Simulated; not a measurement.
# Er5Br: properties of a relaxed candidate

The task, for Er5Br: see whether it has a gap, which orbitals make up the states near it and how charge is shared.

Method: DFT PBE, scalar-relativistic, plane waves, PAW; 4f electrons in the core of a trivalent norm-conserving potential.

## 1. The structure to begin with

It takes space group F-43m (No. 216, cubic). Conventional cell: a = 9.224 Å, b = 9.224 Å, c = 9.224 Å, α = 90.00°, β = 90.00°, γ = 90.00°. Er (site symmetry 3m) is surrounded by 9 Er at 3.20 to 3.82 Å and 3 Br at 3.83 Å. Around Er (site symmetry -43m) lie 12 Er at 3.82 Å and 4 Br at 3.99 Å. Around Br (site symmetry -43m) lie 16 Er at 3.83 to 3.99 Å.

As a file:

```cif
data_structure
_symmetry_space_group_name_H-M 'F-43m'
_symmetry_Int_Tables_number 216
_cell_length_a 9.2245
_cell_length_b 9.2245
_cell_length_c 9.2245
_cell_angle_alpha 90.000
_cell_angle_beta 90.000
_cell_angle_gamma 90.000
_cell_volume 784.92
loop_
_atom_site_label
_atom_site_type_symbol
_atom_site_symmetry_multiplicity
_atom_site_Wyckoff_symbol
_atom_site_fract_x
_atom_site_fract_y
_atom_site_fract_z
_atom_site_occupancy
Er1 Er 16 e 0.62256 0.12256 0.12256 1
Er2 Er 4 c 0.25000 0.25000 0.25000 1
Br1 Br 4 a 0.00000 0.00000 0.00000 1
```

The cell was relaxed beforehand at this level, from a database cell with other species swapped in; it needn't be the stable form of this composition. At a tolerance of 0.05 Å it has space group F-43m (No. 216); it has 32.71 Å³/atom, an uncorrected energy of +0.28 eV/atom over the elements.

## 2. Bands, states and charges

input.yaml

```yaml
crystal:
  lattice:
    - [0.0, 4.6122406671, 4.6122406671]
    - [4.6122406671, 0.0, 4.6122406671]
    - [4.6122406671, 4.6122406671, 0.0]
  atoms:
    - { symbol: Er, position: [0.3774407593, 0.3774407593, 0.867677722] }
    - { symbol: Er, position: [0.3774407593, 0.867677722, 0.3774407593] }
    - { symbol: Er, position: [0.867677722, 0.3774407593, 0.3774407593] }
    - { symbol: Er, position: [0.3774407593, 0.3774407593, 0.3774407593] }
    - { symbol: Er, position: [0.75, 0.75, 0.75] }
    - { symbol: Br, position: [0.0, 0.0, 0.0] }
basis:
  ecutwfc: 770
kpoints:
  mp_grid: { grid: [8, 8, 8] }
  band_path:
    path:
      - [[0.0, 0.0, 0.0], [-0.5, -0.5, 0.0], [-0.375, -0.375, 0.25]]
      - [[-0.375, 0.0, 0.375], [0.0, 0.0, 0.0], [0.0, 0.0, 0.5], [-0.5, -0.25, 0.25], [-0.5, -0.5, 0.0]]
    npoints: 14
hamiltonian:
  xc: pbe
  pseudopotentials:
    kind: paw
    paw: { Er: "pseudopotentials/pbe/nc/lanthanide_3plus/Er.nc.paw" }
scf:
  occupations: { method: gaussian, width: 0.1 }
  n_extra_bands: 15
output:
  forces: true
  stress: true
  eigenvalues: true
  populations: true
  dos: { projected: true, de: 0.02, nscf_kmesh: { grid: [10, 10, 10] } }
  bader: true
```

On the command line:

```console
$ dft run input.yaml --threads 1 --pin off --max-ram 2560MiB --backend cpu --events-out ev --progress --plain --runs-dir out
```

Output:

```text
Error: output.bader: true with hamiltonian.pseudopotentials: <unaugmented record beside PAW files> — this reads the all-electron partial waves of every species, and a norm-conserving record has none; drop the request, or put every species on PAW files
```

Wall time 0.15 s (1 thread of Intel Xeon at 2.50GHz (Skylake/Cascade Lake), shared host); peak memory 0.074 GiB.

The input was turned down before any cycle.

## 3. Electronic structure at the relaxed geometry

input.yaml, as its differences from that of step 2:

```diff
@@ -16,7 +16,2 @@
   mp_grid: { grid: [8, 8, 8] }
-  band_path:
-    path:
-      - [[0.0, 0.0, 0.0], [-0.5, -0.5, 0.0], [-0.375, -0.375, 0.25]]
-      - [[-0.375, 0.0, 0.375], [0.0, 0.0, 0.0], [0.0, 0.0, 0.5], [-0.5, -0.25, 0.25], [-0.5, -0.5, 0.0]]
-    npoints: 14
 hamiltonian:
@@ -35,2 +30,6 @@
   dos: { projected: true, de: 0.02, nscf_kmesh: { grid: [10, 10, 10] } }
-  bader: true
+  bader: false
+  write_density: true
+  write_potential: true
+  elf: true
+  volumetric_format: npy
```

On the command line:

```console
$ dft run input.yaml --threads 1 --pin off --max-ram 2560MiB --backend cpu --events-out ev --progress --plain --runs-dir out
```

Output:

```text
Warning: RAYON_NUM_THREADS=1 ignored (pool sized by the plan → 1); use --threads N
Er: read from a norm-conserving record beside PAW files; such a site has no one-centre terms, and under a hybrid no exact exchange with its core (scaled_semilocal), whatever hamiltonian.pseudopotentials.frozen_core_exchange says
scf.n_extra_bands = 15 over 31 filled bands (N_el = 62.0): the run solves 46 bands
Engine: dft, x86_64-unknown-linux-gnu
Pseudopotentials: kind: paw
Pseudopotential: Er, nc, valence charge 11, recommended cutoff 761.918815 eV (normal), <dir>
Pseudopotential: Br, paw, valence charge 7, recommended cutoff 420 eV (normal), Br.paw
Functional definition: PBE
  parameter kappa = 0.804
  parameter beta = 0.06672455060314922
  exchange = pbe_x(kappa = kappa, mu = beta*pi^2/3)
  correlation = pbe_c(beta = beta)
Crystal: 6 atoms, lattice volume = 196.230 Å³
Basis set: ecut = 770 eV, 9505 PW (Γ), exchange–correlation on 120×120×120 points (8 copies of the dense FFT grid, shifted against one another)
Bands: 46, of which v1, the nominal top of the filled ones, is band 31 counted from 1 (30 counted from 0)
Symmetry: 24 space group operations
Space group: F-43m (ITA 216), of the structure as read, at distance tolerance 5.8e-5 Å
k-points: 29 of 512 (time reversal used)
Non-local potential: Er, projectors of the file, l = 0: 2, l = 1: 2, l = 2: 2, l = 3: 1
Non-local potential: Br, projectors of the file, l = 0: 2, l = 1: 2, l = 2: 2
PAW form: soft (Blöchl's): semilocal exchange-correlation on the pseudo side does not see the compensation charge
PAW one-centre angular grid: Br, 110 points (default); XC on 64 Gauss nodes
Initial density: superposition of atomic densities (chi_scale 0.1, normalization cell, long waves kept (reshape's long-wave potential 0.01 eV rms))
Initial wavefunctions: pseudopotential atomic-orbital guess
Functional: x = pbe(κ = 0.804, μ = 0.2195149727645171), c = pbe(β = 0.06672455060314922)
SCF iter   1: F=—  HF=-8933.466773 eV  |F-HF|=—  |Δ(HF+E_count)|=         —  Δρ=8.91e-2  dr2=6.88e1  ethr=3.10e-3  ⟨swp⟩=6.9  Hψ=6453  notcnv=0
preconditioner: auto → Kerker (q_TF=auto, 2.252 Å⁻¹)  [metal: Δε(μ)=0.003 eV  Ē_g=4.319 eV  σ=0.100 eV  W_gap=0.01  n_scr=26 (ndim 8)  ℏωp=12.4 eV  f_vac=0.000  D(μ)=12.13/eV (n_scr^D=136)]
SCF iter   2: F=—  HF=-8924.609976 eV  |F-HF|=—  |Δ(HF+E_count)|=    8.86e0  Δρ=2.20e-2  dr2=4.32e0  ethr=3.10e-3  ⟨swp⟩=4.1  Hψ=2740  notcnv=0  defer=187
SCF iter   3: F=—  HF=-8923.864299 eV  |F-HF|=—  |Δ(HF+E_count)|=   7.46e-1  Δρ=1.23e-2  dr2=1.19e0  ethr=3.10e-3  ⟨swp⟩=3.1  Hψ=1901  notcnv=0  defer=184
SCF iter   4: F=—  HF=-8923.556627 eV  |F-HF|=—  |Δ(HF+E_count)|=   3.08e-1  Δρ=3.79e-3  dr2=7.85e-2  ethr=1.92e-3  ⟨swp⟩=3.0  Hψ=1802  notcnv=0  defer=184
SCF iter   5: F=—  HF=-8923.541064 eV  |F-HF|=—  |Δ(HF+E_count)|=   1.56e-2  Δρ=1.26e-3  dr2=8.76e-3  ethr=1.27e-4  ⟨swp⟩=2.1  Hψ=1717  notcnv=0  defer=177
SCF iter   6: F=—  HF=-8923.540230 eV  |F-HF|=—  |Δ(HF+E_count)|=   8.34e-4  Δρ=4.24e-4  dr2=9.44e-4  ethr=1.41e-5  ⟨swp⟩=2.0  Hψ=1365  notcnv=0  defer=177
SCF iter   7: F=—  HF=-8923.540126 eV  |F-HF|=—  |Δ(HF+E_count)|=   1.04e-4  Δρ=7.58e-5  dr2=3.51e-5  ethr=1.52e-6  ⟨swp⟩=2.0  Hψ=1400  notcnv=0  defer=177
SCF iter   8: F=—  HF=-8923.539708 eV  |F-HF|=—  |Δ(HF+E_count)|=   4.18e-4  Δρ=2.39e-5  dr2=3.92e-6  ethr=5.66e-8  ⟨swp⟩=2.0  Hψ=1611  notcnv=0  defer=177
SCF iter   9: F=—  HF=-8923.539707 eV  |F-HF|=—  |Δ(HF+E_count)|=   8.59e-7  Δρ=7.31e-6  dr2=3.61e-7  ethr=6.33e-9  ⟨swp⟩=2.0  Hψ=1675  notcnv=0  defer=177
SCF iter  10: F=-8923.539707 eV  HF=-8923.539707 eV  |F-HF|=5.80e-10  |Δ(HF+E_count)|=   6.30e-8  Δρ=1.11e-6  dr2=2.32e-9  ethr=1.61e-10  ⟨swp⟩=21.6  Hψ=11739  notcnv=0
SCF 1 converged in 10 iterations: F = -8923.539707 eV  dr2 = 2.32e-9
NSCF: frozen V_eff on 47 k-points
SCF converged after 10 iterations
Free energy (F): -8923.539707 eV
Harris-Foulkes:  -8923.539707 eV  (|F-HF|=5.80e-10)
Internal energy: -8923.461889 eV  (E = F + TS)
E sigma→0 (E₀):  -8923.500798 eV
Entropy (-TS):   -0.077818 eV (-12.970 meV/atom)
Fermi energy:    8.760993 eV
--- Per-component energies (eV) ---
  E_band       = -795.526817
  E_kinetic    = 1644.214493
  E_local      = -3488.068948  (includes V_loc(G=0)·N_el)
  E_nonlocal   = 41.666652
  E_hartree    = 1076.576106
  E_xc         = -1826.761639
  E_vxc        = -1134.430086  (∫ρ·V_xc dr)
  E_paw        = -2247.082436  (= ΣΔE_a)
  E_vpaw       = -12.061774  (= ΣTr[D̂ρ^β])
  E_aug_tail   = 0.000000  (compensation charges beyond the density's cutoff)
  E_ewald      = -4124.006117
  E_smearing   = -0.077818  (= −TS)
  E_closure    = -0.000000  (closes the sum)
  Σ components = -8923.539707   (vs F -8923.539707, Δ=0.00e0)
--- Forces (eV/Å), atoms counted from 1 ---
  atom   1  Er     0.00101473     0.00101473    -0.00101473
  atom   2  Er     0.00101473    -0.00101473     0.00101473
  atom   3  Er    -0.00101473     0.00101473     0.00101473
  atom   4  Er    -0.00101473    -0.00101473    -0.00101473
  atom   5  Er    -0.00000000     0.00000000    -0.00000000
  atom   6  Br    -0.00000000     0.00000000    -0.00000000
  max |Σ_I F_I| component: 1.76e-16 eV/Å
--- Stress (GPa, compression-positive) ---
        0.036986      -0.000000       0.000000
        0.000000       0.036986      -0.000000
        0.000000      -0.000000       0.036986
  P = ⅓ Tr σ = 0.0370 GPa (0.370 kbar)
--- Band table (eV; the first three rows and the last of 29) ---
  k-point 0: bands = ["-42.9085", "-42.3893", "-42.3146", "-42.3146", "-42.3146", "-16.8109", "-16.6621", "-16.6621", "-16.6621", "-16.4214", "-16.4214", "-16.4214", "-16.3288", "-16.3288", "-15.9929", "-15.9929", "-15.9929", "-15.8083", "-15.8083", "-15.8083", "-6.9375", "3.9686", "4.5181", "4.5181", "4.5181", "6.6002", "7.3014", "7.3014", "7.3014", "8.6856", "8.6856", "8.6856", "8.9810", "8.9810", "9.8764", "9.8764", "10.5481", "10.5481", "10.5481", "10.9404", "12.2261", "12.2261", "12.2261", "12.7418", "12.7418", "12.7583"]
  k-point 1: bands = ["-42.9085", "-42.3873", "-42.3166", "-42.3146", "-42.3146", "-16.7895", "-16.6616", "-16.6616", "-16.6593", "-16.4176", "-16.4131", "-16.4131", "-16.3226", "-16.3226", "-16.0048", "-16.0048", "-15.9929", "-15.8416", "-15.8127", "-15.8127", "-6.9360", "3.9069", "4.5255", "4.5255", "4.6976", "6.6775", "7.3403", "7.3445", "7.3445", "8.5577", "8.6823", "8.6823", "9.0278", "9.0278", "9.8996", "9.8996", "10.3452", "10.5542", "10.5542", "10.8376", "12.0869", "12.1447", "12.1447", "12.5628", "12.5628", "12.7168"]
  k-point 2: bands = ["-42.9084", "-42.3820", "-42.3220", "-42.3146", "-42.3146", "-16.7366", "-16.6609", "-16.6609", "-16.6506", "-16.3998", "-16.3941", "-16.3941", "-16.3000", "-16.3000", "-16.0410", "-16.0410", "-15.9928", "-15.9336", "-15.8223", "-15.8223", "-6.9325", "3.8368", "4.5429", "4.5429", "5.1079", "6.7072", "7.4532", "7.4532", "7.5810", "8.3247", "8.6878", "8.6878", "9.1634", "9.1634", "9.8748", "9.9072", "9.9072", "10.4347", "10.6114", "10.6114", "11.9008", "11.9410", "11.9410", "12.1613", "12.1613", "12.6222"]
  k-point 28: bands = ["-42.9084", "-42.3608", "-42.3435", "-42.3146", "-42.3146", "-16.6578", "-16.6568", "-16.6475", "-16.5009", "-16.4190", "-16.3458", "-16.3158", "-16.2325", "-16.2185", "-16.1617", "-16.1505", "-16.0584", "-16.0539", "-15.8892", "-15.8872", "-6.9249", "4.2098", "4.3194", "4.4102", "6.3823", "6.8091", "6.9260", "7.9167", "8.4493", "8.4937", "8.7191", "8.7860", "8.8200", "9.2627", "9.3414", "9.8465", "9.9950", "10.1862", "10.1953", "10.4902", "10.7377", "10.8431", "11.3186", "11.6955", "12.2255", "12.7046"]
--- Löwdin populations: 6 sites ---
  site symbol       q [e]
     0     Er     11.0037
     1     Er     11.0037
     2     Er     11.0037
     3     Er     11.0037
     4     Er     10.5192
     5     Br      7.1676
  spilling = 0.004811 (of n_electrons = 62.000000)
```

Run time: 4.3 min. Hardware: 1 thread of Intel Xeon at 2.50GHz (Skylake/Cascade Lake), shared host; peak memory 1.1 GiB.

By site:

| atom | Löwdin electrons |
| --- | --- |
| Er1 | 11.00 |
| Er2 | 11.00 |
| Er3 | 11.00 |
| Er4 | 11.00 |
| Er5 | 10.52 |
| Br6 | 7.17 |

The Löwdin counts miss 0.30 of the 62 electrons, which the atomic orbitals do not span, so they are no charges.

States per cell in windows of 1 eV, from dos.tsv and pdos.tsv (zero at the Fermi level):

| from | to | total | Er 6s | Er 5d | Br 4p |
| --- | --- | --- | --- | --- | --- |
| -4 | -3 | 0.69 | 0.25 | 0.15 | 0.27 |
| -3 | -2 | 2.24 | 1.03 | 0.76 | 0.36 |
| -2 | -1 | 4.18 | 1.22 | 2.61 | 0.22 |
| -1 | 0 | 6.68 | 0.70 | 5.44 | 0.18 |
| 0 | 1 | 9.30 | 0.40 | 8.31 | 0.15 |
| 1 | 2 | 8.87 | 0.40 | 7.32 | 0.47 |
| 2 | 3 | 5.70 | 0.38 | 4.63 | 0.12 |

The solved bands begin to run out at 3.9 eV, so nothing above is shown.

Below -4 eV lie 48 or so more states.

Axes a, b and c in the maps are those of this run's conventional cell (a, b, c = 9.224, 9.224, 9.224 Å).

Density in a lattice plane of the grid's cell (edges 9.22 and 9.22 Å, at 0.123 of the third edge), which holds Er.

Ten even steps from ' ' (0.05 e/Å³) to '@' (3.15 e/Å³):
```
              ..==##++..                        
              ==@@**@@++                        
              ==@@##@@==                        
              ..==**==..                        
                                                
  ..==**==..                                    
  ==@@##@@==                                    
  ++@@**@@==                                    
  ..++##==..                                    
                        ..                      
                                      ..==##++..
                                      ==@@**@@++
                                      ==@@##@@==
                                      ..==**==..
                                                
                          ..==**==..            
                          ==@@##@@==            
                          ++@@**@@==            
                          ..++##==..            
..                                              
```
Columns run along the first of these edges and rows up along the second, over one cell in 24 and 20 even steps from the bottom left corner. Atoms in the plane (fractional): Er at (0.12, 0.62), Er at (0.62, 0.12), Er at (0.38, 0.88), Er at (0.88, 0.38).

ELF in the same plane.

Values, 12 rows by 12 columns:
```
0.54 0.32 0.16 0.17 0.82 0.80 0.19 0.73 0.74 0.39 0.11 0.30
0.15 0.16 0.28 0.17 0.82 0.82 0.17 0.74 0.43 0.11 0.06 0.11
0.16 0.17 0.17 0.23 0.17 0.17 0.16 0.40 0.11 0.20 0.11 0.39
0.17 0.82 0.82 0.17 0.28 0.16 0.15 0.11 0.06 0.11 0.43 0.74
0.19 0.80 0.82 0.17 0.16 0.32 0.54 0.30 0.11 0.40 0.74 0.73
0.18 0.19 0.17 0.16 0.15 0.54 0.77 0.54 0.15 0.16 0.17 0.19
0.19 0.73 0.74 0.39 0.11 0.30 0.54 0.32 0.16 0.17 0.82 0.80
0.17 0.74 0.43 0.11 0.06 0.11 0.15 0.16 0.28 0.17 0.82 0.82
0.16 0.40 0.11 0.20 0.11 0.39 0.16 0.17 0.17 0.23 0.17 0.17
0.15 0.11 0.06 0.11 0.43 0.74 0.17 0.82 0.82 0.17 0.28 0.16
0.54 0.30 0.11 0.40 0.74 0.73 0.19 0.80 0.82 0.17 0.16 0.32
0.77 0.54 0.15 0.16 0.17 0.19 0.18 0.19 0.17 0.16 0.15 0.54
```
Columns run along the first of these edges and rows up along the second, over one cell in 12 and 12 even steps from the bottom left corner. Atoms in the plane (fractional): Er at (0.12, 0.62), Er at (0.62, 0.12), Er at (0.38, 0.88), Er at (0.88, 0.38).

Both are smooth fields of the valence electrons: close to the nuclei they are not physical.

Outside the cores ELF peaks at 0.88 in the shell around Br, 0.9 Å from Br; 0.82 between the atoms, 2.1 Å from Er.

[end of part 1 of 2]
